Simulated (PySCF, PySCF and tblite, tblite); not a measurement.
# C₇H₁₂O: conformers and averaged spectra, part 2 of 4

PySCF and tblite. Atoms count from 0. The steps go on from the part before.

### Step 5. Shieldings, conformer 2: PBE0/pcSseg-1

What the job is given:

```
{"job": {"xc": "PBE0", "basis": "pcSseg-1", "kind": "nmr", "pop": false}, "charge": 0, "multiplicity": 1}
C     -2.869049    -0.056960     0.091324
C     -1.724540     0.729554     0.677490
O     -1.770722     1.921536     0.846453
C     -0.499230    -0.088635     1.022288
C      0.391206    -0.215159    -0.215613
C      1.808514    -0.769119     0.023241
C      2.394848     0.431962    -0.734657
C      1.006931     1.090432    -0.747468
H     -2.508999    -0.758064    -0.656896
H     -3.604122     0.612805    -0.346747
H     -3.343244    -0.627629     0.888527
H     -0.785829    -1.082513     1.369296
H      0.058704     0.425636     1.806622
H     -0.136894    -0.768804    -0.994678
H      2.083328    -0.785324     1.075921
H      2.010217    -1.748198    -0.406707
H      2.754968     0.174387    -1.728428
H      3.172775     0.983305    -0.211643
H      0.645423     1.421499    -1.718600
H      0.910567     1.913039    -0.042763
```

The log of the run:

```text
coarse grid: 16128 points
cycle   1  E = -348.5077102992  dE =  1.060e+00  |g| = 8.192e-01  |ddm| = 3.915e+00
cycle   2  E = -348.1620599370  dE =  3.457e-01  |g| = 1.576e+00  |ddm| = 2.337e+00
cycle   3  E = -348.6413825190  dE = -4.793e-01  |g| = 1.917e-01  |ddm| = 1.791e+00
cycle   4  E = -348.6495779580  dE = -8.195e-03  |g| = 5.779e-02  |ddm| = 1.932e-01
cycle   5  E = -348.6502879437  dE = -7.100e-04  |g| = 1.477e-02  |ddm| = 5.707e-02
cycle   6  E = -348.6503349781  dE = -4.703e-05  |g| = 4.364e-03  |ddm| = 1.557e-02
cycle   7  E = -348.6503391074  dE = -4.129e-06  |g| = 8.569e-04  |ddm| = 4.310e-03
final grid: 154128 points
cycle   8  E = -348.7118996238  dE = -3.916e-05  |g| = 1.372e-02  |ddm| = 3.700e-02
cycle   9  E = -348.7118172769  dE =  8.235e-05  |g| = 2.479e-02  |ddm| = 2.853e-02
cycle  10  E = -348.7119384317  dE = -1.212e-04  |g| = 3.060e-03  |ddm| = 1.967e-02
cycle  11  E = -348.7119403646  dE = -1.933e-06  |g| = 2.681e-04  |ddm| = 2.566e-03
cycle  12  E = -348.7119403776  dE = -1.299e-08  |g| = 1.323e-04  |ddm| = 3.781e-04
cycle  13  E = -348.7119403817  dE = -4.116e-09  |g| = 2.280e-05  |ddm| = 1.294e-04
cycle  14  E = -348.7119403818  dE = -1.194e-10  |g| = 4.702e-06  |ddm| = 2.332e-05
converged SCF energy = -348.7119403818

GIAO shielding tensors (ppm)
atom      isotropic    diamagn.    paramagn.     s11        s22        s33       span
  0 C      156.063     252.662     -96.599    133.756    143.198    191.234     57.479
  1 C      -24.185     249.748    -273.933   -107.130    -67.539    102.115    209.245
  2 O     -346.066     399.860    -745.926   -938.620   -421.182    321.604   1260.225
  3 C      131.143     251.345    -120.202    104.057    128.658    160.714     56.657
  4 C      153.282     248.285     -95.003    141.866    157.267    160.713     18.847
  5 C      158.003     249.377     -91.374    144.278    147.860    181.871     37.592
  6 C      170.348     252.949     -82.601    160.246    167.112    183.687     23.441
  7 C      160.842     249.260     -88.419    149.029    151.079    182.417     33.387
  8 H       29.300      31.704      -2.404     25.595     30.982     31.323      5.728
  9 H       29.959      28.507       1.451     26.840     27.718     35.319      8.479
 10 H       29.667      28.201       1.466     26.498     28.490     34.012      7.515
 11 H       29.054      33.140      -4.087     25.876     28.462     32.824      6.949
 12 H       29.848      33.282      -3.434     27.218     29.451     32.876      5.658
 13 H       29.219      33.884      -4.666     25.436     29.342     32.878      7.442
 14 H       29.961      31.609      -1.647     27.077     28.664     34.143      7.067
 15 H       29.409      30.755      -1.346     26.131     26.808     35.287      9.156
 16 H       29.713      30.309      -0.596     26.699     26.991     35.450      8.751
 17 H       29.817      29.817       0.000     26.116     26.798     36.537     10.421
 18 H       29.812      31.719      -1.907     26.247     27.872     35.317      9.070
 19 H       29.632      32.470      -2.838     25.651     29.353     33.890      8.239
```

Wall time 68 s (1 thread of Intel Xeon at 2.70GHz, shared host); peak memory 0.93 GiB.

This run: HOMO -7.02 eV, LUMO -0.28 eV; dipole 2.88 D.

### Step 6. Shieldings, conformer 3: PBE0/pcSseg-1

What the job is given:

```
{"job": {"xc": "PBE0", "basis": "pcSseg-1", "kind": "nmr", "pop": false}, "charge": 0, "multiplicity": 1}
C     -2.867902     0.731324    -0.362867
C     -1.491404     0.119904    -0.494547
O     -1.002914    -0.127043    -1.566183
C     -0.829040    -0.153382     0.841431
C      0.693828    -0.253507     0.840742
C      1.493377     0.854494     0.132627
C      2.370519    -0.222230    -0.523468
C      1.367820    -1.294436    -0.070802
H     -2.758789     1.781484    -0.096056
H     -3.436991     0.239212     0.421482
H     -3.399996     0.665489    -1.308274
H     -1.242866    -1.104301     1.194576
H     -1.143035     0.619181     1.547460
H      1.021590    -0.371349     1.877422
H      0.896159     1.399788    -0.593979
H      2.002166     1.565380     0.781620
H      3.344590    -0.322695    -0.048356
H      2.505919    -0.128189    -1.597855
H      1.785092    -2.165722     0.431198
H      0.719209    -1.619253    -0.878439
```

The log of the run:

```text
coarse grid: 16128 points
cycle   1  E = -348.5041491594  dE =  1.068e+00  |g| = 8.254e-01  |ddm| = 3.925e+00
cycle   2  E = -348.1380140165  dE =  3.661e-01  |g| = 1.606e+00  |ddm| = 2.443e+00
cycle   3  E = -348.6411993963  dE = -5.032e-01  |g| = 1.891e-01  |ddm| = 1.895e+00
cycle   4  E = -348.6490564710  dE = -7.857e-03  |g| = 5.850e-02  |ddm| = 1.897e-01
cycle   5  E = -348.6497839213  dE = -7.275e-04  |g| = 1.354e-02  |ddm| = 5.644e-02
cycle   6  E = -348.6498222122  dE = -3.829e-05  |g| = 4.308e-03  |ddm| = 1.547e-02
cycle   7  E = -348.6498262157  dE = -4.003e-06  |g| = 8.486e-04  |ddm| = 3.958e-03
final grid: 154128 points
cycle   8  E = -348.7114374547  dE = -3.848e-05  |g| = 1.344e-02  |ddm| = 3.650e-02
cycle   9  E = -348.7113635554  dE =  7.390e-05  |g| = 2.385e-02  |ddm| = 2.786e-02
cycle  10  E = -348.7114744154  dE = -1.109e-04  |g| = 3.062e-03  |ddm| = 1.895e-02
cycle  11  E = -348.7114763738  dE = -1.958e-06  |g| = 2.509e-04  |ddm| = 2.717e-03
cycle  12  E = -348.7114763847  dE = -1.095e-08  |g| = 1.195e-04  |ddm| = 3.301e-04
cycle  13  E = -348.7114763880  dE = -3.270e-09  |g| = 2.354e-05  |ddm| = 1.204e-04
cycle  14  E = -348.7114763881  dE = -1.312e-10  |g| = 3.216e-06  |ddm| = 2.437e-05
converged SCF energy = -348.7114763881

GIAO shielding tensors (ppm)
atom      isotropic    diamagn.    paramagn.     s11        s22        s33       span
  0 C      151.845     251.725     -99.880    130.071    133.516    191.949     61.878
  1 C      -27.312     249.128    -276.441   -109.154    -69.416     96.634    205.788
  2 O     -335.168     404.962    -740.130   -937.302   -420.152    351.950   1289.252
  3 C      140.682     253.487    -112.805    118.687    135.902    167.456     48.769
  4 C      154.047     248.000     -93.953    142.729    158.261    161.151     18.422
  5 C      162.449     248.807     -86.358    147.564    158.745    181.038     33.475
  6 C      170.066     251.788     -81.722    160.040    168.482    181.676     21.636
  7 C      162.693     249.264     -86.571    146.219    160.249    181.613     35.395
  8 H       29.587      29.297       0.290     27.035     28.828     32.898      5.863
  9 H       29.440      28.811       0.629     26.180     29.720     32.420      6.239
 10 H       29.788      28.056       1.732     26.460     27.917     34.988      8.528
 11 H       29.569      31.972      -2.403     25.734     29.231     33.742      8.008
 12 H       29.147      33.472      -4.326     24.931     28.327     34.182      9.251
 13 H       29.338      32.696      -3.358     25.248     29.208     33.558      8.309
 14 H       29.661      32.387      -2.725     26.935     29.600     32.449      5.514
 15 H       29.812      31.113      -1.301     26.109     27.271     36.055      9.946
 16 H       29.781      30.182      -0.401     26.824     27.007     35.513      8.689
 17 H       29.748      30.068      -0.321     25.851     27.120     36.272     10.420
 18 H       29.902      30.916      -1.015     26.396     27.083     36.226      9.830
 19 H       28.489      31.853      -3.363     25.277     28.366     31.825      6.548
```

Run time: 61 s. Hardware: 1 thread of Intel Xeon at 2.70GHz, shared host; peak memory 0.93 GiB.

This run: HOMO -7.09 eV, LUMO -0.35 eV; dipole 2.75 D.

### Step 7. Shieldings, conformer 4: PBE0/pcSseg-1

What the job is given:

```
{"job": {"xc": "PBE0", "basis": "pcSseg-1", "kind": "nmr", "pop": false}, "charge": 0, "multiplicity": 1}
C      2.102988    -1.079027     1.301241
C      1.234611     0.144684     1.150203
O      1.685402     1.225681     0.865415
C     -0.240498    -0.086230     1.406006
C     -1.094856     0.070140     0.142902
C     -0.652444    -0.654108    -1.141993
C     -0.950532     0.625343    -1.937860
C     -1.027547     1.405184    -0.616789
H      2.112191    -1.372310     2.349991
H      3.120067    -0.865355     0.982764
H      1.696786    -1.907363     0.725601
H     -0.577768     0.662217     2.127531
H     -0.396727    -1.080469     1.827005
H     -2.125867    -0.186103     0.399786
H      0.407770    -0.896847    -1.144232
H     -1.221361    -1.541182    -1.415343
H     -1.905877     0.582551    -2.457327
H     -0.180765     0.942837    -2.637244
H     -1.879059     2.071128    -0.493162
H     -0.111663     1.949906    -0.402374
```

The log of the run:

```text
coarse grid: 16128 points
cycle   1  E = -348.5072468929  dE =  1.066e+00  |g| = 8.178e-01  |ddm| = 3.914e+00
cycle   2  E = -348.1576270463  dE =  3.496e-01  |g| = 1.579e+00  |ddm| = 2.289e+00
cycle   3  E = -348.6406093608  dE = -4.830e-01  |g| = 1.927e-01  |ddm| = 1.761e+00
cycle   4  E = -348.6488067478  dE = -8.197e-03  |g| = 5.856e-02  |ddm| = 1.933e-01
cycle   5  E = -348.6495364165  dE = -7.297e-04  |g| = 1.419e-02  |ddm| = 5.790e-02
cycle   6  E = -348.6495787437  dE = -4.233e-05  |g| = 4.379e-03  |ddm| = 1.536e-02
cycle   7  E = -348.6495828918  dE = -4.148e-06  |g| = 8.892e-04  |ddm| = 3.985e-03
final grid: 154128 points
cycle   8  E = -348.7107537801  dE = -3.879e-05  |g| = 1.312e-02  |ddm| = 3.825e-02
cycle   9  E = -348.7106799074  dE =  7.387e-05  |g| = 2.356e-02  |ddm| = 2.678e-02
cycle  10  E = -348.7107891517  dE = -1.092e-04  |g| = 2.984e-03  |ddm| = 1.834e-02
cycle  11  E = -348.7107909842  dE = -1.833e-06  |g| = 2.520e-04  |ddm| = 2.500e-03
cycle  12  E = -348.7107909955  dE = -1.128e-08  |g| = 1.222e-04  |ddm| = 3.432e-04
cycle  13  E = -348.7107909989  dE = -3.456e-09  |g| = 2.390e-05  |ddm| = 1.233e-04
cycle  14  E = -348.7107909991  dE = -1.353e-10  |g| = 4.363e-06  |ddm| = 2.728e-05
converged SCF energy = -348.7107909991

GIAO shielding tensors (ppm)
atom      isotropic    diamagn.    paramagn.     s11        s22        s33       span
  0 C      149.301     252.278    -102.977    127.914    129.516    190.473     62.560
  1 C      -28.836     249.627    -278.462   -108.390    -80.344    102.227    210.617
  2 O     -356.257     402.234    -758.492   -977.081   -426.877    335.186   1312.267
  3 C      141.477     250.939    -109.462    124.341    140.978    159.113     34.771
  4 C      152.411     248.884     -96.473    139.736    158.029    159.467     19.731
  5 C      161.881     249.065     -87.184    148.358    157.928    179.356     30.998
  6 C      169.825     251.854     -82.029    159.883    168.509    181.084     21.202
  7 C      163.697     250.429     -86.733    144.650    163.913    182.526     37.876
  8 H       29.376      27.992       1.384     26.437     28.379     33.312      6.875
  9 H       29.741      28.876       0.866     26.681     27.625     34.917      8.236
 10 H       29.341      31.197      -1.856     26.789     30.355     30.879      4.091
 11 H       29.858      31.016      -1.158     26.497     27.922     35.155      8.658
 12 H       29.126      32.799      -3.673     25.669     28.539     33.169      7.500
 13 H       29.082      32.661      -3.579     25.517     28.576     33.153      7.636
 14 H       30.098      32.839      -2.742     26.458     30.080     33.754      7.296
 15 H       29.708      31.249      -1.541     25.920     27.279     35.925     10.005
 16 H       29.841      30.488      -0.647     26.732     27.130     35.661      8.929
 17 H       30.088      30.379      -0.291     26.231     27.281     36.751     10.521
 18 H       29.946      31.002      -1.056     26.260     26.951     36.627     10.367
 19 H       28.605      31.886      -3.280     24.239     28.529     33.048      8.809
```

Wall time 60 s (1 thread of Intel Xeon at 2.70GHz, shared host); peak memory 1 GiB.

This run: HOMO -7.08 eV, LUMO -0.42 eV; dipole 2.72 D.

### Step 8. Couplings, conformer 1: B3LYP/6-31G*+pcJ-1

What the job is given:

```
{"job": {"xc": "B3LYP", "basis": {"default": "6-31G*", "H": "pcJ-1"}, "nuclei": ["H", "F", "P", "Si", "B"], "kind": "j"}, "charge": 0, "multiplicity": 1}
C      3.055480    -0.646192    -0.093065
C      1.896257     0.136927     0.474913
O      2.009416     1.266180     0.875620
C      0.586735    -0.625680     0.502250
C     -0.620715     0.293390     0.604949
C     -2.002551    -0.382181     0.646364
C     -2.487991     0.574074    -0.453566
C     -1.039107     1.031294    -0.679558
H      3.054257    -1.665378     0.284441
H      3.995172    -0.157403     0.149593
H      2.951636    -0.684590    -1.176307
H      0.620038    -1.281230     1.378835
H      0.514839    -1.262963    -0.381461
H     -0.470148     0.983693     1.435772
H     -1.970152    -1.420414     0.319745
H     -2.531498    -0.329148     1.595495
H     -3.127556     1.366932    -0.072410
H     -2.977800     0.107659    -1.305950
H     -0.867483     2.104609    -0.685546
H     -0.593977     0.601100    -1.575331
```

The log of the run:

```text
coarse grid: 16128 points
cycle   1  E = -349.0639319821  dE =  1.020e+00  |g| = 9.003e-01  |ddm| = 3.761e+00
cycle   2  E = -348.5616372848  dE =  5.023e-01  |g| = 1.803e+00  |ddm| = 2.691e+00
cycle   3  E = -349.2291301223  dE = -6.675e-01  |g| = 2.514e-01  |ddm| = 2.078e+00
cycle   4  E = -349.2436739450  dE = -1.454e-02  |g| = 6.991e-02  |ddm| = 2.790e-01
cycle   5  E = -349.2447527777  dE = -1.079e-03  |g| = 1.689e-02  |ddm| = 7.190e-02
cycle   6  E = -349.2448166494  dE = -6.387e-05  |g| = 5.117e-03  |ddm| = 1.991e-02
cycle   7  E = -349.2448226231  dE = -5.974e-06  |g| = 9.852e-04  |ddm| = 5.326e-03
final grid: 154128 points
cycle   8  E = -349.1824051352  dE = -5.407e-05  |g| = 8.334e-03  |ddm| = 2.947e-02
cycle   9  E = -349.1823844668  dE =  2.067e-05  |g| = 1.283e-02  |ddm| = 1.772e-02
cycle  10  E = -349.1824210627  dE = -3.660e-05  |g| = 2.790e-03  |ddm| = 1.186e-02
cycle  11  E = -349.1824225885  dE = -1.526e-06  |g| = 2.618e-04  |ddm| = 2.422e-03
cycle  12  E = -349.1824226002  dE = -1.175e-08  |g| = 1.311e-04  |ddm| = 3.677e-04
cycle  13  E = -349.1824226045  dE = -4.240e-09  |g| = 1.993e-05  |ddm| = 1.371e-04
cycle  14  E = -349.1824226046  dE = -9.868e-11  |g| = 4.037e-06  |ddm| = 2.277e-05
converged SCF energy = -349.1824226046

Indirect spin-spin couplings (Hz)
  i      j    bonds     total        FC       PSO       DSO        SD
  8 H    9 H    2    -11.521   -10.962     2.201    -2.759         -
  8 H   10 H    2    -18.748   -18.363     2.167    -2.551         -
  8 H   11 H    4      1.017     0.687    -0.709     1.040         -
  8 H   12 H    4     -0.197    -0.494    -0.557     0.854         -
  8 H   13 H    5     -0.293    -0.023     0.632    -0.902         -
  8 H   15 H    6     -0.170    -0.018     0.411    -0.563         -
  8 H   16 H    7     -0.225    -0.002     0.564    -0.787         -
  8 H   18 H    6     -0.276    -0.006     0.624    -0.894         -
  9 H   10 H    2    -15.996   -15.535     2.150    -2.611         -
  9 H   11 H    4     -0.620    -0.236     0.856    -1.240         -
  9 H   12 H    4      1.247     1.716     1.065    -1.534         -
  9 H   13 H    5     -0.373    -0.069     0.658    -0.962         -
  9 H   14 H    6     -0.202     0.018     0.558    -0.777         -
  9 H   15 H    6     -0.243     0.001     0.595    -0.839         -
  9 H   16 H    7     -0.231    -0.003     0.556    -0.784         -
  9 H   17 H    7     -0.188     0.024     0.520    -0.732         -
  9 H   18 H    6     -0.190     0.002     0.423    -0.615         -
 10 H   11 H    4      0.350     0.693     0.871    -1.215         -
 10 H   12 H    4      1.188     0.802    -0.858     1.243         -
 10 H   13 H    5     -0.192     0.134     0.711    -1.038         -
 10 H   15 H    6     -0.241    -0.010     0.580    -0.811         -
 10 H   16 H    7     -0.192     0.001     0.467    -0.659         -
 10 H   19 H    6      0.255    -0.010    -0.680     0.945         -
 11 H   12 H    2    -18.177   -18.075     1.611    -1.714         -
 11 H   13 H    3      2.853     2.816     0.163    -0.126         -
 11 H   16 H    5     -0.308     0.047     0.902    -1.257         -
 11 H   17 H    5     -0.443    -0.131     0.785    -1.096         -
 11 H   18 H    4     -0.582    -0.082     1.161    -1.661         -
 11 H   19 H    4     -0.494    -0.096     0.969    -1.367         -
 12 H   13 H    3     11.227    12.042     1.718    -2.534         -
 12 H   14 H    4      0.179    -0.323    -1.070     1.571         -
 12 H   15 H    4     -0.587    -0.195     0.901    -1.293         -
 12 H   17 H    5     -0.165    -0.139     0.015    -0.042         -
 12 H   18 H    4     -0.563    -0.197     0.812    -1.178         -
 12 H   19 H    4      0.239    -0.390    -1.353     1.982         -
 13 H   14 H    3      8.630     9.364     1.602    -2.336         -
 13 H   15 H    3     10.387    10.176    -0.124     0.335         -
 13 H   16 H    4     -0.178    -0.101     0.133    -0.211         -
 13 H   17 H    4     -2.070    -1.363     1.468    -2.175         -
 13 H   18 H    3     10.015     9.767    -0.234     0.481         -
 13 H   19 H    3      7.835     8.549     1.567    -2.280         -
 14 H   15 H    2    -12.629   -12.259     1.904    -2.274         -
 14 H   16 H    3      8.937     9.739     1.680    -2.482         -
 14 H   17 H    3     11.413    11.297     0.009     0.106         -
 14 H   18 H    4     -1.917    -1.170     1.510    -2.257         -
 14 H   19 H    4     -0.314    -0.180     0.188    -0.322         -
 15 H   16 H    3     11.063    10.966     0.062     0.035         -
 15 H   17 H    3      2.888     3.523     1.360    -1.995         -
 15 H   18 H    4      2.021     2.527     1.068    -1.574         -
 15 H   19 H    4     -1.852    -1.107     1.509    -2.254         -
 16 H   17 H    2    -12.895   -12.463     2.010    -2.441         -
 16 H   18 H    3     11.173    11.062     0.039     0.072         -
 16 H   19 H    3      8.998     9.788     1.648    -2.438         -
 17 H   18 H    3      2.989     3.613     1.341    -1.965         -
 17 H   19 H    3     11.344    11.214    -0.020     0.151         -
 18 H   19 H    2    -13.028   -12.702     1.797    -2.124         -
```

It took 91 s on 1 thread of Intel Xeon at 2.70GHz, shared host; peak memory 1 GiB.

This run: HOMO -6.64 eV, LUMO -0.27 eV; dipole 2.43 D.

(Part 2 of 4 ends here.)
